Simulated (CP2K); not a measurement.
# InHCl2O (SMILES [OH][In]([Cl])[Cl]) at GFN1-xTB

What is the vertical singlet–triplet gap of InHCl2O at GFN1-xTB? 

Program for the calculation: CP2K 2026.2.

4 further runs of the same task are left out: 2 that didn't finish, 2 set aside as unsound or not needed. Runs told in other sessions of the task aren't counted.

## (1) The molecule

InHCl2O has 5 atoms, charge 0, and is taken as a singlet. As SMILES, `[OH][In]([Cl])[Cl]`. The shape is that of a PBE0-D4/def2-TZVP optimisation.

Bond lengths: O1–In2 1.961 Å, In2–Cl3 2.307 Å, In2–Cl4 2.290 Å, O1–H5 0.962 Å. Angles: O1–In2–Cl3 119.6°, O1–In2–Cl4 119.8°, Cl3–In2–Cl4 120.6°, In2–O1–H5 111.7°.

## (2) A single-point energy at GFN1-xTB

molecule.inp reads:

```
&FORCE_EVAL
    METHOD Quickstep
    &DFT
        CHARGE 0
        MULTIPLICITY 1
        ! Quickstep
        &QS
            METHOD XTB
            EPS_DEFAULT 1.0E-10
            &XTB
                GFN_TYPE 1
                CHECK_ATOMIC_CHARGES F
            &END XTB
        &END QS
        &POISSON
            PERIODIC NONE
            POISSON_SOLVER ANALYTIC
        &END POISSON
        &SCF
            SCF_GUESS ATOMIC
            EPS_SCF 1.0E-06
            MAX_SCF 80
            &DIAGONALIZATION
                ALGORITHM STANDARD
            &END DIAGONALIZATION
            &MIXING
                METHOD BROYDEN_MIXING
                ALPHA 0.3
                NBUFFER 8
            &END MIXING
        &END SCF
        &PRINT
            &MOMENTS
                PERIODIC F
                REFERENCE COM
                MAX_MOMENT 1
            &END MOMENTS
            &MO ON
                ENERGIES T
                OCCUPATION_NUMBERS T
                NDIGITS 6
                &EACH
                    QS_SCF 0
                &END EACH
                ADD_LAST NUMERIC
            &END MO
            &HIRSHFELD OFF
            &END HIRSHFELD
        &END PRINT
    &END DFT
    &SUBSYS
        ! vacuum box
        &CELL
            ABC [angstrom] 15.3 15.8 14.2
            PERIODIC NONE
        &END CELL
        &COORD
            SCALED T
            O    0.47262745   0.59021519   0.49564437
            In   0.48961438   0.46723418   0.49820775
            Cl   0.60794771   0.41105063   0.57713028
            Cl   0.39205229   0.38060759   0.42286972
            H    0.51781699   0.61939241   0.52975704
        &END COORD
    &END SUBSYS
&END FORCE_EVAL

&GLOBAL
    PROJECT_NAME molecule
    RUN_TYPE ENERGY
    PRINT_LEVEL MEDIUM
&END GLOBAL
```

Run with:

```console
$ OMP_NUM_THREADS=1 cp2k.psmp -i molecule.inp > molecule.out 2>&1
```

The log of the run:

```text
CP2K| version string:                                       CP2K version 2026.2
[...]
 GLOBAL| Method name                                                        CP2K
[...]
 GLOBAL| Run type                                                         ENERGY
[...]
                             - Atoms:                                          5
[...]
                             - Spherical basis functions:                     33
[...]
 Number of electrons:                                                         24
[...]
     1 NoMix/Diag. 0.30E+00    0.0     1.26671495       -15.2114896811 -1.52E+01
[...]
    27 Broy./Diag. 0.30E+00    0.0     0.00000081       -15.3409298805 -9.75E-07
  *** SCF run converged in    27 steps ***
[...]
 TB_DIPOLE| Moment [Debye]          0.86917246       0.00151178       0.57110442
 TB_DIPOLE| Derivative [a.u.]       0.00000000       0.00000000       0.00000000
[...]
 ENERGY| Total FORCE_EVAL ( QS ) energy [hartree]            -15.340929880536928
[...]
```

It took 0.36 s on 1 thread of Arm Neoverse V1, shared host.

## (3) The triplet at the same level

mol.inp reads:

```
&GLOBAL
  PROJECT_NAME mol
  RUN_TYPE ENERGY
  PRINT_LEVEL MEDIUM
&END GLOBAL

&FORCE_EVAL
  METHOD Quickstep
  &DFT
    CHARGE 0
    MULTIPLICITY 3
    LSD T
    ! Quickstep
    &QS
      METHOD XTB
      EPS_DEFAULT 1.0E-10
      &XTB
        GFN_TYPE 1
        CHECK_ATOMIC_CHARGES F
      &END XTB
    &END QS
    &POISSON
      PERIODIC NONE
      POISSON_SOLVER ANALYTIC
    &END POISSON
    &SCF
      SCF_GUESS ATOMIC
      EPS_SCF 1.0E-06
      MAX_SCF 40
      &OT ON
        MINIMIZER CG
        PRECONDITIONER FULL_SINGLE_INVERSE
      &END OT
      &OUTER_SCF
        EPS_SCF 1.0E-06
        MAX_SCF 10
      &END OUTER_SCF
    &END SCF
    ! extra output
    &PRINT
      &MOMENTS
        PERIODIC F
        REFERENCE COM
        MAX_MOMENT 1
      &END MOMENTS
      &MO_CUBES
        NLUMO 3
        NHOMO -1
        WRITE_CUBE F
      &END MO_CUBES
      &HIRSHFELD OFF
      &END HIRSHFELD
    &END PRINT
  &END DFT
  &SUBSYS
    &CELL
      ABC [angstrom] 15.3 15.8 14.2
      PERIODIC NONE
    &END CELL
    &COORD
      SCALED T
      O    0.47262745   0.59021519   0.49564437
      In   0.48961438   0.46723418   0.49820775
      Cl   0.60794771   0.41105063   0.57713028
      Cl   0.39205229   0.38060759   0.42286972
      H    0.51781699   0.61939241   0.52975704
    &END COORD
  &END SUBSYS
&END FORCE_EVAL
```

Run with:

```console
$ OMP_NUM_THREADS=1 cp2k.psmp mol.inp > mol.out
```

The log of the run:

```text
CP2K| version string:                                       CP2K version 2026.2
[...]
 GLOBAL| Method name                                                        CP2K
[...]
 GLOBAL| Run type                                                         ENERGY
[...]
                             - Atoms:                                          5
[...]
                             - Spherical basis functions:                     33
[...]
 Number of electrons:                                                         13
[...]
     1 OT CG       0.80E-01    0.0     0.04017095       -15.0235475519 -1.50E+01
[...]
    19 OT CG       0.22E+00    0.0     0.00000094       -15.1589886177 -2.36E-10
  *** SCF run converged in    19 steps ***
[...]
 TB_DIPOLE| Moment [Debye]          0.81952025      -1.04267556       0.46615506
 TB_DIPOLE| Derivative [a.u.]       0.00000000       0.00000000       0.00000000
[...]
 ENERGY| Total FORCE_EVAL ( QS ) energy [hartree]            -15.158988617738578
[...]
```

Run time: 2.9 s. Hardware: 1 thread of Arm Neoverse V1, shared host.

## (4) Outcome

Level: GFN1-xTB.

```
                                          quantity         value
                             singlet: total energy  -15.34093 Eh
singlet: dipole moment (from atomic charges alone)        1.04 D
                              singlet: HOMO energy     -12.54 eV
                        singlet: dispersion energy  -4.30 kJ/mol
                             triplet: total energy  -15.15899 Eh
triplet: dipole moment (from atomic charges alone)        1.41 D
       triplet: HOMO energy (highest over α and β)      -7.67 eV
                        triplet: dispersion energy  -4.30 kJ/mol
  vertical energy of the triplet above the singlet      4.951 eV
```

What this shows: The method runs without spin polarisation, so open shells lack the exchange term that lowers high spin: such gaps come out too high and can have the wrong sign. At this shape the triplet lies 4.95 eV (114 kcal/mol) above the singlet. The dipole (singlet) comes from point charges on the atoms alone, without atomic dipoles, so it is partial. The dipole (triplet) comes from point charges on the atoms alone, without atomic dipoles, so it is partial.
